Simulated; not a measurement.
# B2As2H: the cost of one run

Computed with an electronic-structure code (DFT PBE+D3(BJ), scalar-relativistic, plane waves, PAW, unless a step's input says otherwise).

18 further runs of the same task are left out: 18 set aside as unsound or not needed.

### 1 The starting structure

It takes space group Cm (No. 8, monoclinic). Conventional cell: a = 11.692 Å, b = 6.751 Å, c = 18.000 Å, α = 90.00°, β = 90.00°, γ = 90.00°. Around B (site symmetry 1) lie 1 H at 1.82 Å and 3 As at 1.95 Å. B (site symmetry m) has 1 H at 1.56 Å as nearest neighbours. B (site symmetry m) is surrounded by 3 As at 1.95 Å. As (site symmetry 1) is surrounded by 1 H at 1.82 Å and 3 B at 1.95 Å. As (site symmetry m) is surrounded by 3 B at 1.95 Å. As (site symmetry m) is surrounded by 1 H at 1.56 Å. Around H (site symmetry m) lie 1 H at 0.92 Å.

Structure file:

```cif
data_structure
_symmetry_space_group_name_H-M 'Cm'
_symmetry_Int_Tables_number 8
_cell_length_a 11.6922
_cell_length_b 6.7505
_cell_length_c 18.0000
_cell_angle_alpha 90.000
_cell_angle_beta 90.000
_cell_angle_gamma 90.000
_cell_volume 1420.72
loop_
_atom_site_label
_atom_site_type_symbol
_atom_site_symmetry_multiplicity
_atom_site_Wyckoff_symbol
_atom_site_fract_x
_atom_site_fract_y
_atom_site_fract_z
_atom_site_occupancy
B1 B 4 b 0.91667 0.25000 0.22222 1
B2 B 2 a 0.66667 0.50000 0.22222 1
B3 B 2 a 0.16667 0.50000 0.22222 1
As1 As 4 b 0.08333 0.25000 0.22222 1
As2 As 2 a 0.83333 0.50000 0.22222 1
As3 As 2 a 0.33333 0.50000 0.22222 1
H1 H 2 a 0.46070 0.50000 0.24722 1
H2 H 2 a 0.53930 0.50000 0.24722 1
```

This is the geometry of the first run shown, built on a cell relaxed beforehand with the same method.

### 2 Plan of the line

Atoms count from 1 in the order of the input.

H2 lies flat over one site of a rigid substrate while its bond length and height are varied.

First coordinate, distance H9-H10: 8 values from 0.650 to 2.650 Å. Second coordinate, height of the H2 axis above the plane of B1: 9 values from 0.45 to 3.60 Å.

Nothing else is relaxed. Points are written as (first, second).

### 3 Grid point (0.919 Å, 0.45 Å)

The cell repeats along c, and a dipole correction in the vacuum removes the field between the copies.

input.yaml reads:

```yaml
crystal:
  lattice:
    - [6.7505164773, 1.0e-10, 0.0]
    - [-3.3752582387, 5.8461187579, 0.0]
    - [0.0, 0.0, 18.0]
  atoms:
    - { symbol: B, position: [0.1666666667, 0.3333333333, 0.2222222222] }
    - { symbol: B, position: [0.1666666667, 0.8333333333, 0.2222222222] }
    - { symbol: B, position: [0.6666666667, 0.3333333333, 0.2222222222] }
    - { symbol: B, position: [0.6666666667, 0.8333333333, 0.2222222222] }
    - { symbol: As, position: [0.3333333333, 0.1666666667, 0.2222222222] }
    - { symbol: As, position: [0.3333333333, 0.6666666667, 0.2222222222] }
    - { symbol: As, position: [0.8333333333, 0.1666666667, 0.2222222222] }
    - { symbol: As, position: [0.8333333333, 0.6666666667, 0.2222222222] }
    - { symbol: H, position: [0.960700422, 0.039299578, 0.2472222222] }
    - { symbol: H, position: [1.039299578, -0.039299578, 0.2472222222] }
basis:
  ecutwfc: 420
kpoints:
  mp_grid: { grid: [6, 6, 1] }
hamiltonian:
  xc: pbe
  dispersion: d3bj
scf:
  occupations: { method: gaussian, width: 0.05 }
output:
  forces: true
  eigenvalues: true
efield:
  axis: 3
  dipole_correction: true
  ramp_width: 0.04
```

Command:

```bash
$ dft run input.yaml --threads 1 --pin off --max-ram 3072MiB --backend cpu --events-out ev --progress --plain --runs-dir out
```

**Question.** How long does this run take on 1 thread of Arm Neoverse V1, shared host, and how much memory does it need?

About 30 s, with a peak of 0.79 GiB.
